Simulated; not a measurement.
# CsMnH5: from a guess to a relaxed structure, part 2 of 2

Where does this trial cell of CsMnH5 go when cell and atoms are let free?

DFT PBE, scalar-relativistic, plane waves, PAW. Earlier steps stand in the parts before.

### 4 Full relaxation

The end of the coarse run is made exact in the group found at a tolerance of 0.06 Å and reduced to its primitive cell.

Input file input.yaml:

```yaml
crystal:
  lattice:
    - [0.0, 3.4804982363, 3.4804982363]
    - [3.4804982363, 0.0, 3.4804982363]
    - [3.4804982363, 3.4804982363, 0.0]
  atoms:
    - { symbol: Cs, position: [0.0, 0.0, 0.0] }
    - { symbol: Mn, position: [0.75, 0.75, 0.75], spin: 4.96 }
    - { symbol: H, position: [0.3605772156, 0.9182683531, 0.3605772156] }
    - { symbol: H, position: [0.3605772156, 0.3605772156, 0.3605772156] }
    - { symbol: H, position: [0.9182683531, 0.3605772156, 0.3605772156] }
    - { symbol: H, position: [0.3605772156, 0.3605772156, 0.9182683531] }
    - { symbol: H, position: [0.25, 0.25, 0.25] }
basis:
  ecutwfc: 420
kpoints:
  mp_grid: { grid: [10, 10, 10] }
hamiltonian:
  xc: pbe
scf:
  occupations: { method: gaussian, width: 0.1 }
output:
  forces: true
  stress: true
  eigenvalues: true
  populations: true
  write_density: true
  write_potential: true
  elf: true
  volumetric_format: npy
magnetization:
  spin_polarized: true
relax:
  adjacent_minimum: "off"
  f_tol: 0.01
  max_steps: 80
  cell: { stress_tol: 0.05 }
```

Started as:

```sh
$ dft run input.yaml --threads 1 --pin off --max-ram 2560MiB --backend cpu --events-out ev --progress --plain --runs-dir out
```

Standard output:

```text
Warning: RAYON_NUM_THREADS=1 ignored (pool sized by the plan → 1); use --threads N
Engine: dft, aarch64-unknown-linux-gnu
Pseudopotentials: kind: paw
Pseudopotential: Cs, paw, valence charge 9, recommended cutoff 420 eV (normal), Cs.paw
Pseudopotential: Mn, paw, valence charge 15, recommended cutoff 420 eV (normal), Mn.paw
Pseudopotential: H, paw, valence charge 1, recommended cutoff 420 eV (normal), H.paw
Functional definition: PBE
  parameter kappa = 0.804
  parameter beta = 0.06672455060314922
  exchange = pbe_x(kappa = kappa, mu = beta*pi^2/3)
  correlation = pbe_c(beta = beta)
Crystal: 7 atoms, lattice volume = 84.325 Å³
Basis set: ecut = 420 eV, 1639 PW (Γ), exchange–correlation on 72×72×72 points (8 copies of the dense FFT grid, shifted against one another)
Bands: 24, of which v1, the nominal top of the filled ones, is band 15 counted from 1 (14 counted from 0)
Symmetry: 24 space group operations
Space group: F-43m (ITA 216), of the structure as read, at distance tolerance 4.4e-5 Å
Magnetic group: BNS 216.74 (UNI 1576), of the structure as read, at distance tolerance 4.4e-5 Å
k-points: 47 of 1000 (time reversal used)
Non-local potential: Cs, projectors of the file, l = 0: 3, l = 1: 2, l = 2: 2, l = 3: 2
Non-local potential: Mn, projectors of the file, l = 0: 3, l = 1: 2, l = 2: 3, l = 3: 1
Non-local potential: H, projectors of the file, l = 0: 2, l = 1: 1
PAW form: soft (Blöchl's): semilocal exchange-correlation on the pseudo side does not see the compensation charge
PAW one-centre angular grid: Cs, 194 points (default); XC on 64 Gauss nodes
PAW one-centre angular grid: Mn, 590 points (default); XC on 64 Gauss nodes
PAW one-centre angular grid: H, 110 points (default); XC on 64 Gauss nodes
Initial density: superposition of atomic densities (chi_scale 0.1, normalization cell, long waves kept (reshape's long-wave potential 0.00 eV rms))
Starting moments: Σ|m| = 4.96 μB on 1 of 7 sites
Initial wavefunctions: pseudopotential atomic-orbital guess
Functional: x = pbe(κ = 0.804, μ = 0.2195149727645171), c = pbe(β = 0.06672455060314922)
SCF iter   1: F=—  HF=-9644.324461 eV  |F-HF|=—  |Δ(HF+E_count)|=         —  Δρ=5.82e-2 (↑5.82e-2 ↓3.67e-2)  dr2=1.23e1  dr2_m=1.94e-1  M=4.999 μB ∫|m|=4.999 μB  β_m=0.30  ethr=3.10e-3  ⟨swp⟩=6.4  Hψ=11039  notcnv=0  defer=2
Mixer restart at iter 1: flushing history
preconditioner: auto → Kerker (q_TF=auto, 2.284 Å⁻¹)  [metal: Δε(μ)=0.191 eV  Ē_g=9.139 eV  σ=0.100 eV  W_gap=0.50  n_scr=14 (ndim 8)  ℏωp=17.6 eV  f_vac=0.000  D(μ)=0.26/eV (n_scr^D=0)]
spin=Collinear: Kerker preconditioning applied to the charge; magnetization (m = ρ↑ − ρ↓) channel mixes plain (no charge-response kernel on spin).
SCF iter   2: F=—  HF=-9642.208828 eV  |F-HF|=—  |Δ(HF+E_count)|=    2.12e0  Δρ=2.52e-2 (↑2.37e-2 ↓2.52e-2)  dr2=4.97e0  dr2_m=2.31e-3  M=5.000 μB ∫|m|=5.034 μB  β_m=0.45  ethr=3.10e-3  ⟨swp⟩=3.1  Hψ=5152  notcnv=0  defer=309
preconditioner: auto → none  [insulator: Δε(μ)=0.473 eV  Ē_g=8.965 eV  σ=0.100 eV  W_gap=0.99  n_scr=14 (ndim 8)  ℏωp=17.6 eV  f_vac=0.000  D(μ)=0.04/eV (n_scr^D=0)  ε∞_Penn≈4.9]
SCF iter   3: F=—  HF=-9640.970173 eV  |F-HF|=—  |Δ(HF+E_count)|=    1.24e0  Δρ=1.37e-2 (↑1.13e-2 ↓1.37e-2)  dr2=5.71e-1  dr2_m=6.49e-3  M=5.000 μB ∫|m|=5.090 μB  β_m=0.42  ethr=3.10e-3  ⟨swp⟩=3.2  Hψ=4331  notcnv=0  defer=328
SCF iter   4: F=—  HF=-9641.052351 eV  |F-HF|=—  |Δ(HF+E_count)|=   8.22e-2  Δρ=5.36e-3 (↑3.40e-3 ↓5.36e-3)  dr2=3.63e-2  dr2_m=2.44e-3  M=5.000 μB ∫|m|=5.095 μB  β_m=0.62  ethr=1.97e-3  ⟨swp⟩=2.2  Hψ=3624  notcnv=0  defer=332
SCF iter   5: F=—  HF=-9641.176606 eV  |F-HF|=—  |Δ(HF+E_count)|=         —  Δρ=5.62e-3 (↑9.40e-4 ↓5.62e-3)  dr2=4.03e-2  dr2_m=5.28e-3  M=5.000 μB ∫|m|=5.036 μB  β_m=0.62  ethr=1.25e-4  ⟨swp⟩=2.0  Hψ=3408  notcnv=0  defer=331
Mixer restart at iter 5: flushing history
SCF iter   6: F=—  HF=-9641.214891 eV  |F-HF|=—  |Δ(HF+E_count)|=   3.83e-2  Δρ=5.76e-3 (↑5.76e-3 ↓3.71e-3)  dr2=1.05e-1  dr2_m=1.07e-3  M=5.000 μB ∫|m|=5.046 μB  β_m=0.39  ethr=1.25e-4  ⟨swp⟩=2.0  Hψ=4088  notcnv=0  defer=331
SCF iter   7: F=—  HF=-9641.191001 eV  |F-HF|=—  |Δ(HF+E_count)|=   2.39e-2  Δρ=1.42e-3 (↑1.42e-3 ↓1.36e-3)  dr2=3.82e-4  dr2_m=1.42e-3  M=5.000 μB ∫|m|=5.026 μB  β_m=0.66  ethr=1.25e-4  ⟨swp⟩=2.5  Hψ=4096  notcnv=0  defer=329
SCF iter   8: F=—  HF=-9641.194477 eV  |F-HF|=—  |Δ(HF+E_count)|=   3.48e-3  Δρ=6.09e-4 (↑6.09e-4 ↓3.90e-4)  dr2=1.42e-4  dr2_m=1.62e-4  M=5.000 μB ∫|m|=5.005 μB  β_m=0.60  ethr=1.32e-6  ⟨swp⟩=2.0  Hψ=3783  notcnv=0  defer=328
SCF iter   9: F=—  HF=-9641.194442 eV  |F-HF|=—  |Δ(HF+E_count)|=   3.50e-5  Δρ=2.59e-4 (↑2.59e-4 ↓1.32e-4)  dr2=4.11e-5  dr2_m=2.54e-5  M=5.000 μB ∫|m|=5.004 μB  β_m=0.77  ethr=4.89e-7  ⟨swp⟩=2.4  Hψ=3441  notcnv=0  defer=328
SCF iter  10: F=—  HF=-9641.194533 eV  |F-HF|=—  |Δ(HF+E_count)|=   9.16e-5  Δρ=8.39e-5 (↑8.39e-5 ↓7.95e-5)  dr2=5.75e-6  dr2_m=3.66e-6  M=5.000 μB ∫|m|=5.004 μB  β_m=0.77  ethr=1.42e-7  ⟨swp⟩=2.0  Hψ=3187  notcnv=0  defer=328
SCF iter  11: F=—  HF=-9641.194543 eV  |F-HF|=—  |Δ(HF+E_count)|=   9.95e-6  Δρ=5.28e-5 (↑5.28e-5 ↓5.06e-5)  dr2=4.78e-6  dr2_m=8.21e-7  M=5.000 μB ∫|m|=5.004 μB  β_m=0.88  ethr=1.98e-8  ⟨swp⟩=2.0  Hψ=3537  notcnv=0  defer=328
SCF iter  12: F=—  HF=-9641.194546 eV  |F-HF|=—  |Δ(HF+E_count)|=   2.85e-6  Δρ=3.30e-5 (↑2.64e-5 ↓3.30e-5)  dr2=1.80e-6  dr2_m=2.49e-7  M=5.000 μB ∫|m|=5.004 μB  β_m=0.94  ethr=1.65e-8  ⟨swp⟩=2.0  Hψ=2837  notcnv=0  defer=328
SCF iter  13: F=—  HF=-9641.194547 eV  |F-HF|=—  |Δ(HF+E_count)|=   5.94e-7  Δρ=3.02e-6 (↑3.02e-6 ↓2.49e-6)  dr2=1.30e-8  dr2_m=4.34e-9  M=5.000 μB ∫|m|=5.004 μB  β_m=0.82  ethr=6.19e-9  ⟨swp⟩=2.0  Hψ=3331  notcnv=0  defer=328
SCF iter  14: F=-9641.194547 eV  HF=-9641.194547 eV  |F-HF|=6.18e-9  |Δ(HF+E_count)|=   8.40e-9  Δρ=2.31e-6 (↑4.72e-7 ↓2.31e-6)  dr2=7.45e-9  dr2_m=1.09e-9  M=5.000 μB ∫|m|=5.004 μB  ethr=4.48e-11  ⟨swp⟩=11.9  Hψ=14969  notcnv=0
SCF 1 converged in 14 iterations: F = -9641.194547 eV  dr2 = 7.45e-9
relax step   1: F+E_penalty+E_count = -9641.19454685 eV  Δ(F+E_penalty+E_count) = +0.000e0 eV  max|allowed force component| = 1.711e-2 eV/Å  Δτ_max = 0.0000 Å  P = +0.070 GPa  Ω = 84.325 Å³  (14 SCF iters, dr2 threshold 1.00e-7 eV, accepted)
Crystal: 7 atoms, lattice volume = 84.256 Å³
Initial density: handed on by an earlier stage of this run
Starting moments: Σ|m| = 4.96 μB on 1 of 7 sites; this step starts from the density that it was given
Initial wavefunctions: those handed on with the density
iter 1 solved again at ethr=1.41e-6 eV; its pass at ethr=3.10e-3 eV (dr2=4.10e-4 eV) is discarded
SCF iter   1: F=—  HF=-9641.195153 eV  |F-HF|=—  |Δ(HF+E_count)|=         —  Δρ=2.97e-4 (↑2.92e-4 ↓2.97e-4)  dr2=3.97e-4  dr2_m=4.79e-7  M=5.000 μB ∫|m|=5.004 μB  β_m=0.65  ethr=1.41e-6  ⟨swp⟩=1.4  Hψ=9765  notcnv=0
preconditioner: auto → Kerker (q_TF=auto, 2.019 Å⁻¹)  [metal: Δε(μ)=0.050 eV  Ē_g=8.759 eV  σ=0.100 eV  W_gap=0.28  n_scr=14 (ndim 8)  ℏωp=17.6 eV  f_vac=0.000  D(μ)=0.34/eV (n_scr^D=0)]
spin=Collinear: Kerker preconditioning applied to the charge; magnetization (m = ρ↑ − ρ↓) channel mixes plain (no charge-response kernel on spin).
SCF iter   2: F=—  HF=-9641.195053 eV  |F-HF|=—  |Δ(HF+E_count)|=   9.99e-5  Δρ=1.14e-4 (↑1.13e-4 ↓1.14e-4)  dr2=6.67e-5  dr2_m=2.51e-7  M=5.000 μB ∫|m|=5.004 μB  β_m=0.65  ethr=1.37e-6  ⟨swp⟩=1.4  Hψ=2334  notcnv=0
SCF iter   3: F=—  HF=-9641.195032 eV  |F-HF|=—  |Δ(HF+E_count)|=   2.03e-5  Δρ=2.69e-5 (↑2.69e-5 ↓2.39e-5)  dr2=3.20e-6  dr2_m=1.72e-8  M=5.000 μB ∫|m|=5.004 μB  β_m=0.82  ethr=2.30e-7  ⟨swp⟩=2.0  Hψ=2822  notcnv=0
SCF iter   4: F=—  HF=-9641.195032 eV  |F-HF|=—  |Δ(HF+E_count)|=   4.09e-7  Δρ=9.79e-6 (↑9.79e-6 ↓8.33e-6)  dr2=3.95e-7  dr2_m=1.83e-9  M=5.000 μB ∫|m|=5.004 μB  β_m=0.88  ethr=1.10e-8  ⟨swp⟩=1.8  Hψ=2559  notcnv=0
SCF iter   5: F=—  HF=-9641.195032 eV  |F-HF|=—  |Δ(HF+E_count)|=   4.78e-8  Δρ=1.13e-5 (↑1.13e-5 ↓2.87e-6)  dr2=8.92e-8  dr2_m=2.06e-8  M=5.000 μB ∫|m|=5.004 μB  β_m=0.77  ethr=1.36e-9  ⟨swp⟩=2.0  Hψ=3529  notcnv=0
SCF iter   6: F=—  HF=-9641.195032 eV  |F-HF|=—  |Δ(HF+E_count)|=   4.40e-8  Δρ=2.13e-6 (↑1.42e-6 ↓2.13e-6)  dr2=8.67e-9  dr2_m=1.07e-9  M=5.000 μB ∫|m|=5.004 μB  β_m=0.88  ethr=3.07e-10  ⟨swp⟩=2.0  Hψ=3467  notcnv=0
SCF iter   7: F=-9641.195032 eV  HF=-9641.195032 eV  |F-HF|=6.71e-10  |Δ(HF+E_count)|=   4.22e-9  Δρ=6.81e-7 (↑5.95e-7 ↓6.81e-7)  dr2=1.07e-9  dr2_m=4.65e-11  M=5.000 μB ∫|m|=5.004 μB  ethr=2.99e-11  ⟨swp⟩=4.9  Hψ=10371  notcnv=0
SCF 2 converged in 7 iterations: F = -9641.195032 eV  dr2 = 1.07e-9
relax step   2: F+E_penalty+E_count = -9641.19503202 eV  Δ(F+E_penalty+E_count) = -4.852e-4 eV  max|allowed force component| = 5.802e-3 eV/Å  Δτ_max = 0.0113 Å  P = -0.034 GPa  Ω = 84.256 Å³  energy of the carried Pulay correction = +5.498e-5 eV  (7 SCF iters, dr2 threshold 1.83e-8 eV, accepted)
Initial wavefunctions: pseudopotential atomic-orbital guess (no wavefunctions were taken with the density)
iter 1 solved again at ethr=9.24e-7 eV; its pass at ethr=3.10e-3 eV (dr2=2.68e-4 eV) is discarded
SCF iter   1: F=—  HF=-9641.194996 eV  |F-HF|=—  |Δ(HF+E_count)|=         —  Δρ=9.27e-7 (↑9.07e-7 ↓9.27e-7)  dr2=7.46e-10  dr2_m=1.59e-10  M=5.000 μB ∫|m|=5.004 μB  β_m=0.65  ethr=9.24e-7  ⟨swp⟩=2.6  Hψ=16271  notcnv=0
eigensolver tolerance schedule: the retry pair's looser diagonalisation over-reported the residual by 359394.77 of it (diagonalisation noise at an unbounded share of the residual, at the tolerance the schedule requests for it); recorded, not acted on — ethr = c·dr2/N_el stays at c = 1.0e-1
preconditioner: auto → Kerker (q_TF=auto, 2.019 Å⁻¹)  [metal: Δε(μ)=0.047 eV  Ē_g=8.760 eV  σ=0.100 eV  W_gap=0.26  n_scr=14 (ndim 8)  ℏωp=17.6 eV  f_vac=0.000  D(μ)=0.34/eV (n_scr^D=0)]
spin=Collinear: Kerker preconditioning applied to the charge; magnetization (m = ρ↑ − ρ↓) channel mixes plain (no charge-response kernel on spin).
SCF iter   2: F=—  HF=-9641.194994 eV  |F-HF|=—  |Δ(HF+E_count)|=   2.07e-6  Δρ=5.03e-7 (↑5.03e-7 ↓4.86e-7)  dr2=2.10e-10  dr2_m=5.19e-11  M=5.000 μB ∫|m|=5.004 μB  β_m=0.53  ethr=2.57e-12  ⟨swp⟩=3.8  Hψ=5333  notcnv=0
SCF iter   3: F=—  HF=-9641.194994 eV  |F-HF|=—  |Δ(HF+E_count)|=  2.33e-10  Δρ=2.94e-7 (↑2.11e-7 ↓2.94e-7)  dr2=3.56e-11  dr2_m=1.91e-11  M=5.000 μB ∫|m|=5.004 μB  β_m=0.66  ethr=1.00e-12  ⟨swp⟩=2.1  Hψ=3228  notcnv=0
SCF iter   4: F=-9641.194994 eV  HF=-9641.194994 eV  |F-HF|=2.00e-11  |Δ(HF+E_count)|=  1.38e-10  Δρ=1.17e-7 (↑1.13e-7 ↓1.17e-7)  dr2=7.89e-12  dr2_m=7.13e-12  M=5.000 μB ∫|m|=5.004 μB  ethr=1.00e-12  ⟨swp⟩=4.6  Hψ=9340  notcnv=0
SCF 3 converged in 4 iterations: F = -9641.194994 eV  dr2 = 7.89e-12
relax step   3: F+E_penalty+E_count = -9641.19499389 eV  Δ(F+E_penalty+E_count) = +3.813e-5 eV  max|allowed force component| = 5.800e-3 eV/Å  Δτ_max = 0.0000 Å  P = -0.034 GPa  Ω = 84.256 Å³  stress off target by 3.39e-2 GPa  SCF on the basis re-selected at this cell (its energy is not comparable with the rows above)  (4 SCF iters)
basis re-selected at this cell: Δ(F+E_penalty+E_count) = +3.813e-5 eV, ΔP = -0.000 GPa vs the last step (what re-selecting the basis moved, of the pressure what is left beyond the Pulay correction that the steps carried, after the strain that the cell walked since its last selection, with what the two solves' SCF thresholds leave and, on support functions, any second-order correction that the steps lacked; it is no measure of the basis error at this ecutwfc). This SCF's stress stands 3.39e-2 GPa from its target on what of the cell is left free (relax.cell.stress_tol is 5.00e-2 GPa) and its largest allowed force component is 5.80e-3 eV/Å (relax.f_tol is 1.00e-2 eV/Å): within both
SCF converged after 4 iterations
Magnetization: 5.0001 μB (17.0001 up, 11.9999 down)
Absolute magnetization: 5.0034 μB (∫|ρ↑−ρ↓|, with the PAW one-centre terms)
Spin contamination: 0.1235 ħ² per cell (⟨S²⟩ above its minimum at these occupations)
Per-site moments (μB) at R_I (Å): [(0.0833051870597875, 1.1802810111068032), (4.513282610338915, 1.2035824345205848), (0.003521166564142903, 0.5544796077010712), (0.0035211665641428007, 0.5544796077010715), (0.0035211665641428505, 0.5544796077010712), (0.003521166564142878, 0.554479607701071), (0.01169854606128197, 0.554479607701071)]
Free energy (F): -9641.194994 eV
Harris-Foulkes:  -9641.194994 eV  (|F-HF|=2.00e-11)
Internal energy: -9641.193296 eV  (E = F + TS)
E sigma→0 (E₀):  -9641.194145 eV
Entropy (-TS):   -0.001698 eV (-0.243 meV/atom)
Fermi energy:    5.656454 eV
--- Per-component energies (eV) ---
  E_band       = -419.967549
  E_kinetic    = 503.895908
  E_local      = -3078.186621  (includes V_loc(G=0)·N_el)
  E_nonlocal   = 291.740201
  E_hartree    = 1260.328656
  E_xc         = -326.646590
  E_vxc        = -322.006162  (∫ρ·V_xc dr)
  E_paw        = -6377.797819  (= ΣΔE_a)
  E_vpaw       = -336.063594  (= ΣTr[D̂ρ^β])
  E_aug_tail   = -0.004688  (compensation charges beyond the density's cutoff)
  E_ewald      = -1914.522344
  E_smearing   = -0.001698  (= −TS)
  E_closure    = -0.000000  (closes the sum)
  Σ components = -9641.194994   (vs F -9641.194994, Δ=0.00e0)
--- Forces (eV/Å), atoms counted from 1 ---
  atom   1  Cs     0.00000000    -0.00000000    -0.00000000
  atom   2  Mn     0.00000000     0.00000000     0.00000000
  atom   3  H      0.00579982    -0.00579982     0.00579982
  atom   4  H     -0.00579982    -0.00579982    -0.00579982
  atom   5  H     -0.00579982     0.00579982     0.00579982
  atom   6  H      0.00579982     0.00579982    -0.00579982
  atom   7  H     -0.00000000    -0.00000000     0.00000000
  max |Σ_I F_I| component: 3.29e-17 eV/Å
--- Stress (GPa, compression-positive) ---
       -0.033935      -0.000000      -0.000000
       -0.000000      -0.033935       0.000000
       -0.000000       0.000000      -0.033935
  P = ⅓ Tr σ = -0.0339 GPa (-0.339 kbar)
--- Band table (eV; the first three rows and the last of 94) ---
  k-point 0 ↑: bands = ["-76.7204", "-45.4835", "-45.4835", "-45.4835", "-15.6403", "-2.6777", "-2.6777", "-2.6777", "-1.6432", "2.1332", "2.1332", "2.3964", "2.3964", "2.3964", "4.9226", "5.1217", "5.1217", "5.1217", "8.6737", "8.6737", "8.6737", "11.0324", "11.0324", "11.3485"]
  k-point 1 ↑: bands = ["-76.7204", "-45.4835", "-45.4835", "-45.4835", "-15.6352", "-2.8879", "-2.6824", "-2.6824", "-1.4048", "2.1094", "2.1094", "2.3750", "2.4016", "2.4016", "4.2680", "5.1544", "5.1544", "5.8122", "8.5909", "8.5909", "8.6505", "11.3526", "11.3526", "11.7675"]
  k-point 2 ↑: bands = ["-76.7204", "-45.4836", "-45.4835", "-45.4835", "-15.6217", "-3.2407", "-2.6950", "-2.6950", "-0.9952", "2.0681", "2.0681", "2.3047", "2.3971", "2.3971", "3.7601", "5.2115", "5.2115", "6.3229", "8.5443", "8.5443", "8.8794", "12.0872", "12.0872", "12.7514"]
  k-point 46 ↓: bands = ["-72.0310", "-40.8739", "-40.8738", "-40.8738", "-15.4979", "-3.5334", "-2.9612", "-2.7850", "0.1589", "2.9778", "4.7955", "5.3249", "6.1504", "6.2663", "6.3279", "6.3824", "6.6825", "7.4384", "10.7227", "11.7317", "12.1157", "12.6130", "12.6956", "14.2139"]
--- Relaxed structure (2 steps of the walk, 2 accepted, 1 SCFs on fresh bases) ---
  F+E_penalty+E_count = -9641.19499389 eV   max|allowed force component| = 5.800e-3 eV/Å   (the final SCF, on the basis selected at the relaxed cell)
  cell:  # Å, volume = 84.2562 Å³
    - [-2.5476860164477946e-34, 3.4795576693491808, 3.4795576693491808]
    - [3.4795576693491808, 4.585834829606031e-34, 3.4795576693491808]
    - [3.4795576693491808, 3.4795576693491808, 5.09537203289559e-34]
  atoms:
    - { symbol: Cs, position: [-3.150705253207648e-17, -3.182746050291894e-17, -3.172065784597145e-17] }
    - { symbol: Mn, position: [0.75, 0.75, 0.75] }
    - { symbol: H, position: [0.36151851146373, 0.9154444656088101, 0.36151851146372993] }
    - { symbol: H, position: [0.36151851146373, 0.36151851146373, 0.36151851146373] }
    - { symbol: H, position: [0.9154444656088101, 0.36151851146373, 0.36151851146372993] }
    - { symbol: H, position: [0.36151851146373, 0.36151851146373, 0.9154444656088101] }
    - { symbol: H, position: [0.25, 0.25, 0.25] }
--- Löwdin populations: 7 sites ---
  site symbol       q [e]    m [muB]
     0     Cs      8.1775     0.1012
     1     Mn     14.2056     4.7828
     2      H      1.3331     0.0102
     3      H      1.3331     0.0102
     4      H      1.3331     0.0102
     5      H      1.3331     0.0102
     6      H      0.9159     0.0226
  spilling = 0.012710 (of n_electrons = 29.000000)
```

It took 65 s on 1 thread of Arm Neoverse V2, shared host; peak memory 0.46 GiB.

Relaxation path:

```csv
step,energy from step 1 (eV/cell),largest force component (eV/Å),pressure (GPa),volume (Å³)
1,0.0000,0.0171,0.07,84.32
2,-0.0005,0.0058,-0.03,84.26
3,-0.0004,0.0058,-0.03,84.26
```

Step 1 is the start. Step 3 repeats the geometry before it on a plane-wave basis chosen anew for that cell, so its energy need not be comparable with the rows above.

Lengths and angles in the start's conventional setting:

|  | before | after | change |
| --- | --- | --- | --- |
| a (Å) | 6.961 | 6.959 | 0.0 % |
| b (Å) | 6.961 | 6.959 | 0.0 % |
| c (Å) | 6.961 | 6.959 | 0.0 % |
| volume (Å³/atom) | 12.05 | 12.04 | -0.1 % |
| shortest distance (Å) | 1.333 | 1.344 | +0.8 % |
| space group (0.01 Å) | F-43m | F-43m | same |

Forces and stress were held to the start's 24 operations: a distortion of lower symmetry was not tested.

By site:

```
atom  moment in the atom's sphere (μB)  Löwdin electrons
 Cs1                              0.08              8.18
 Mn2                              4.51             14.21
  H3                              0.00              1.33
  H4                              0.00              1.33
  H5                              0.00              1.33
  H6                              0.00              1.33
  H7                              0.01              0.92
```

The Löwdin counts miss 0.37 of the 29 electrons, which the atomic orbitals do not span, so they are no charges.

Axes a, b and c in the maps are those of this run's conventional cell (a, b, c = 6.959, 6.959, 6.959 Å).

Density in a lattice plane of the grid's cell (edges 6.96 and 6.96 Å, at 0.250 of the third edge), which holds Mn and H.

Values in e/Å³, 12 rows by 12 columns:
```
 0.08  0.12  0.14  0.12  0.14  0.12  0.08  0.07  0.11  0.17  0.11  0.07
 0.08  0.14  0.24  0.31  0.24  0.14  0.08  0.11  0.87  4.47  0.87  0.11
 0.08  0.12  0.31  1.26  0.31  0.12  0.07  0.17  4.48 26.45  4.47  0.17
 0.08  0.14  0.24  0.31  0.24  0.14  0.08  0.11  0.87  4.48  0.87  0.11
 0.08  0.12  0.14  0.12  0.14  0.12  0.08  0.07  0.11  0.17  0.11  0.07
 0.07  0.08  0.08  0.08  0.08  0.08  0.07  0.08  0.08  0.07  0.08  0.08
 0.08  0.07  0.11  0.17  0.11  0.07  0.08  0.12  0.14  0.12  0.14  0.12
 0.08  0.11  0.87  4.47  0.87  0.11  0.08  0.14  0.24  0.31  0.24  0.14
 0.07  0.17  4.48 26.45  4.47  0.17  0.08  0.12  0.31  1.26  0.31  0.12
 0.08  0.11  0.87  4.48  0.87  0.11  0.08  0.14  0.24  0.31  0.24  0.14
 0.08  0.07  0.11  0.17  0.11  0.07  0.08  0.12  0.14  0.12  0.14  0.12
 0.07  0.08  0.08  0.07  0.08  0.08  0.07  0.08  0.08  0.08  0.08  0.08
```
Columns run along the first of these edges and rows up along the second, over one cell in 12 and 12 even steps from the bottom left corner. Atoms in the plane (fractional): Mn at (0.25, 0.25), Mn at (0.75, 0.75), H at (0.25, 0.75), H at (0.75, 0.25).

ELF in the same plane.

Ten even steps from '0' (0.07) to '9' (0.97):
```
000221112200000000000000
013543134531000000100000
024554445542000013431000
012457875421000146764100
011259995211000258985200
012457875421000146764100
024554445542000013431000
013543134531000000100000
000221112200000000000000
000000000000000000000000
000000000000000221112200
000000100000013543134531
000013431000024554445542
000146764100012457875421
000258985200011259995211
000146764100012457875421
000013431000024554445542
000000100000013543134531
000000000000000221112200
000000000000000000000000
```
Columns run along the first of these edges and rows up along the second, over one cell in 24 and 20 even steps from the bottom left corner. Atoms in the plane (fractional): Mn at (0.25, 0.25), Mn at (0.75, 0.75), H at (0.25, 0.75), H at (0.75, 0.25).

Both are smooth fields of the valence electrons: close to the nuclei they are not physical.

Spin density (up less down) in a lattice plane of the grid's cell (edges 6.96 and 6.96 Å, at 0.250 of the third edge), which holds Mn and H.

Ten even steps from '0' (0.00 e/Å³) to '9' (8.12 e/Å³):
```
000000000000000000000000
000000000000000000000000
000000000000000000000000
000000000000000003530000
000000000000000016961000
000000000000000003530000
000000000000000000000000
000000000000000000000000
000000000000000000000000
000000000000000000000000
000000000000000000000000
000000000000000000000000
000000000000000000000000
000003530000000000000000
000016961000000000000000
000003530000000000000000
000000000000000000000000
000000000000000000000000
000000000000000000000000
000000000000000000000000
```
Columns run along the first of these edges and rows up along the second, over one cell in 24 and 20 even steps from the bottom left corner. Atoms in the plane (fractional): Mn at (0.25, 0.25), Mn at (0.75, 0.75), H at (0.25, 0.75), H at (0.75, 0.25).

Outside the cores ELF peaks at 1.00 at H.

### 5 What came out

The summary covers parts 1 to 2. Changes of volume or cell count from the first structure of part 1.

| quantity | value |
| --- | --- |
| symmetry at the end (tolerance 0.05 Å) | space group F-43m (No. 216) |
| conventional cell | a = 6.959 Å, b = 6.959 Å, c = 6.959 Å, α = 90.00°, β = 90.00°, γ = 90.00° |
| volume | 12.04 Å³/atom |
| energy over the elements (uncorrected; H, N, O, F and Cl as molecules) | +1.11 eV/atom |
| gap on the mesh | none (metal) |
| total moment | 5.00 μB/cell |

In words: The space group F-43m (No. 216) is kept, and the volume per atom shrinks by 18.4 % from the first guess. With a positive formation energy it can't be a ground state. No finished test with a distortion of lower symmetry is shown, so the end may be a saddle point. Other magnetic orders were not searched.
